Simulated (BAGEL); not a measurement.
# SiH4O4 (orthosilicic acid): HF/3-21G (density fitting with cc-pvqz-jkfit)

What is the vertical singlet–triplet gap of SiH4O4 (orthosilicic acid) at HF/3-21G (density fitting with cc-pvqz-jkfit)? 

The results are computed with BAGEL 1.2.2.

## Step 1: The system as given

SiH4O4: 9 atoms, total charge 0, spin state singlet. SMILES: `O[Si](O)(O)O`. Geometry: relaxed at PBE0-D4/def2-TZVP. This is one conformer, not always the lowest.

Bond lengths: O1–Si2 1.631 Å, Si2–O3 1.631 Å, Si2–O4 1.631 Å, Si2–O5 1.631 Å, O1–H6 0.958 Å, O3–H7 0.958 Å, O4–H8 0.958 Å, O5–H9 0.958 Å. Angles: O1–Si2–O3 106.4°, O1–Si2–O4 115.8°, O1–Si2–O5 106.4°, O3–Si2–O4 106.4°, O3–Si2–O5 115.8°, O4–Si2–O5 106.4°, Si2–O1–H6 116.6°, Si2–O3–H7 116.6°, Si2–O4–H8 116.6°, Si2–O5–H9 116.6°.

## Step 2: The energy at HF/3-21G (density fitting with cc-pvqz-jkfit)

job.json reads:

```json
{ "bagel" : [

{
  "title" : "molecule",
  "basis" : "3-21g",
  "df_basis" : "cc-pvqz-jkfit",
  "angstrom" : true,
  "geometry" : [
    { "atom" : "O", "xyz" : [   -0.969050,    0.776350,   -1.057560 ] },
    { "atom" : "Si", "xyz" : [    0.000010,    0.000030,   -0.000040 ] },
    { "atom" : "O", "xyz" : [    1.527610,    0.433680,   -0.372150 ] },
    { "atom" : "O", "xyz" : [   -0.043140,   -1.629280,   -0.059900 ] },
    { "atom" : "O", "xyz" : [   -0.515400,    0.419370,    1.489460 ] },
    { "atom" : "H", "xyz" : [   -0.639460,    0.869750,   -1.952330 ] },
    { "atom" : "H", "xyz" : [    2.226280,   -0.135170,   -0.046190 ] },
    { "atom" : "H", "xyz" : [   -0.768040,   -2.056130,    0.398680 ] },
    { "atom" : "H", "xyz" : [   -0.818790,    1.321420,    1.600040 ] }
  ]
},
{
  "title" : "hf"
},
{
  "title" : "print",
  "file" : "orbitals.molden",
  "orbitals" : true
}

]}
```

Run with:

```sh
$ BAGEL_NUM_THREADS=1 BAGEL job.json > job.out
```

Log:

```text
* using 1 threads per process

  ===============================================================
  ===============================================================

  *** Geometry ***

  { "atom" : "O", "xyz" : [     -1.831239,      1.467089,     -1.998499 ] },
  { "atom" : "Si", "xyz" : [      0.000019,      0.000057,     -0.000076 ] },
  { "atom" : "O", "xyz" : [      2.886765,      0.819536,     -0.703262 ] },
  { "atom" : "O", "xyz" : [     -0.081523,     -3.078893,     -0.113195 ] },
  { "atom" : "O", "xyz" : [     -0.973965,      0.792494,      2.814671 ] },
  { "atom" : "H", "xyz" : [     -1.208404,      1.643589,     -3.689369 ] },
  { "atom" : "H", "xyz" : [      4.207059,     -0.255434,     -0.087286 ] },
  { "atom" : "H", "xyz" : [     -1.451385,     -3.885523,      0.753396 ] },
  { "atom" : "H", "xyz" : [     -1.547289,      2.497122,      3.023637 ] },

  Number of auxiliary basis functions:      776

  Since a DF basis is specified, we compute 2- and 3-index integrals:
    o Being stored without compression. Storage requirement is 0.020 GB

  Number of basis functions:       57
  Number of electrons      :       50

    * METHOD: MOLECULE                             0.52

  *** RHF ***

  === Nuclear Repulsion ===
   269.9772670059

      * DIIS with orbital gradients will be used.

  === RHF iteration (3-21g) ===
      0       -587.45025841          0.03449343           0.09
      1       -587.65691510          0.01749987           0.08
      2       -587.72032097          0.00104453           0.12
      3       -587.72084557          0.00014901           0.11
      4       -587.72086082          0.00002829           0.11
      5       -587.72086140          0.00000500           0.11
      6       -587.72086142          0.00000105           0.11
      7       -587.72086142          0.00000024           0.11
      8       -587.72086142          0.00000007           0.11
      9       -587.72086142          0.00000002           0.11
     10       -587.72086142          0.00000001           0.11
    * SCF iteration converged.

    * Permanent dipole moment:
           (    0.000011,     0.000198,    -0.000285) a.u.

    * METHOD: HF                                   1.33

    * METHOD: PRINT                                0.01

  ===============================================================
```

Run time: 4.2 s. Hardware: 1 thread of Intel Xeon 6975P-C (Granite Rapids), shared host; peak memory 0.12 GiB.

## Step 3: The triplet at the same level

hf.json reads:

```json
{ "bagel": [

{
  "title": "molecule",
  "basis": "3-21g",
  "df_basis": "cc-pvqz-jkfit",
  "angstrom": true,
  "geometry": [
    { "atom": "O", "xyz": [      -0.969050,       0.776350,      -1.057560 ] },
    { "atom": "Si", "xyz": [       0.000010,       0.000030,      -0.000040 ] },
    { "atom": "O", "xyz": [       1.527610,       0.433680,      -0.372150 ] },
    { "atom": "O", "xyz": [      -0.043140,      -1.629280,      -0.059900 ] },
    { "atom": "O", "xyz": [      -0.515400,       0.419370,       1.489460 ] },
    { "atom": "H", "xyz": [      -0.639460,       0.869750,      -1.952330 ] },
    { "atom": "H", "xyz": [       2.226280,      -0.135170,      -0.046190 ] },
    { "atom": "H", "xyz": [      -0.768040,      -2.056130,       0.398680 ] },
    { "atom": "H", "xyz": [      -0.818790,       1.321420,       1.600040 ] }
  ]
},

{
  "title": "uhf",
  "nopen": 2
},

{
  "title": "print",
  "file": "orbitals.molden",
  "orbitals": true
}

]}
```

Run with:

```sh
$ BAGEL_NUM_THREADS=1 BAGEL hf.json > hf.out
```

Log:

```text
* using 1 threads per process

  ===============================================================
  ===============================================================

  *** Geometry ***

  { "atom" : "O", "xyz" : [     -1.831239,      1.467089,     -1.998499 ] },
  { "atom" : "Si", "xyz" : [      0.000019,      0.000057,     -0.000076 ] },
  { "atom" : "O", "xyz" : [      2.886765,      0.819536,     -0.703262 ] },
  { "atom" : "O", "xyz" : [     -0.081523,     -3.078893,     -0.113195 ] },
  { "atom" : "O", "xyz" : [     -0.973965,      0.792494,      2.814671 ] },
  { "atom" : "H", "xyz" : [     -1.208404,      1.643589,     -3.689369 ] },
  { "atom" : "H", "xyz" : [      4.207059,     -0.255434,     -0.087286 ] },
  { "atom" : "H", "xyz" : [     -1.451385,     -3.885523,      0.753396 ] },
  { "atom" : "H", "xyz" : [     -1.547289,      2.497122,      3.023637 ] },

  Number of auxiliary basis functions:      776

  Since a DF basis is specified, we compute 2- and 3-index integrals:
    o Being stored without compression. Storage requirement is 0.020 GB

  Number of basis functions:       57
  Number of electrons      :       50

    * METHOD: MOLECULE                             0.55

  *** Open-shell HF ***

  === Nuclear Repulsion ===
   269.9772670059

      * DIIS with orbital gradients will be used.

  === UHF iteration (3-21g) ===
      0       -587.09269763          0.05658122           0.25
      1       -587.25808781          0.02892079           0.21
      2       -587.29963583          0.01716818           0.22
      3       -587.32045889          0.00293613           0.23
      4       -587.33029481          0.00324733           0.23
      5       -587.33499243          0.00279423           0.25
      6       -587.34757415          0.00171477           0.21
      7       -587.34653899          0.00189139           0.18
      8       -587.34802929          0.00069230           0.17
      9       -587.34831912          0.00028116           0.24
     10       -587.34835713          0.00026365           0.24
     11       -587.34834477          0.00023730           0.19
     12       -587.34830168          0.00020465           0.16
     13       -587.34831862          0.00017131           0.15
     14       -587.34832679          0.00010015           0.16
     15       -587.34833810          0.00008921           0.19
     16       -587.34834085          0.00003796           0.16
     17       -587.34834293          0.00002431           0.16
     18       -587.34834369          0.00001286           0.15
     19       -587.34834394          0.00000758           0.16
     20       -587.34834396          0.00000558           0.15
     21       -587.34834400          0.00000520           0.16
     22       -587.34834401          0.00000474           0.15
     23       -587.34834402          0.00000547           0.17
     24       -587.34834401          0.00000404           0.22
     25       -587.34834402          0.00000281           0.23
     26       -587.34834403          0.00000100           0.25
     27       -587.34834403          0.00000057           0.24
     28       -587.34834403          0.00000021           0.28
     29       -587.34834404          0.00000015           0.23
     30       -587.34834403          0.00000005           0.20
     31       -587.34834403          0.00000003           0.20
     32       -587.34834404          0.00000002           0.19
     33       -587.34834403          0.00000002           0.20
     34       -587.34834404          0.00000001           0.20
     35       -587.34834404          0.00000001           0.19
    * SCF iteration converged.

    * S^2 (UHF) is 2.0368

    * Permanent dipole moment:
           (   -0.042125,    -0.035385,    -0.046825) a.u.

    * METHOD: UHF                                  7.36

    * METHOD: PRINT                                0.01

  ===============================================================
```

Run time: 9.9 s. Hardware: 1 thread of Intel Xeon 6975P-C (Granite Rapids), shared host; peak memory 0.12 GiB.

## Step 4: Results

At HF/3-21G (density fitting with cc-pvqz-jkfit):

| quantity | value |
| --- | --- |
| singlet: total energy | -587.72086 Eh |
| singlet: dipole moment | 0.00 D |
| singlet: HOMO energy | -13.35 eV |
| singlet: LUMO energy | 5.60 eV |
| singlet: HOMO–LUMO gap | 18.95 eV |
| triplet: total energy | -587.34834 Eh |
| triplet: dipole moment | 0.18 D |
| triplet: ⟨S²⟩ | 2.037 |
| vertical energy of the triplet above the singlet | 10.137 eV |

**Reading.** At this shape the triplet lies 10.14 eV (978 kJ/mol) above the singlet.
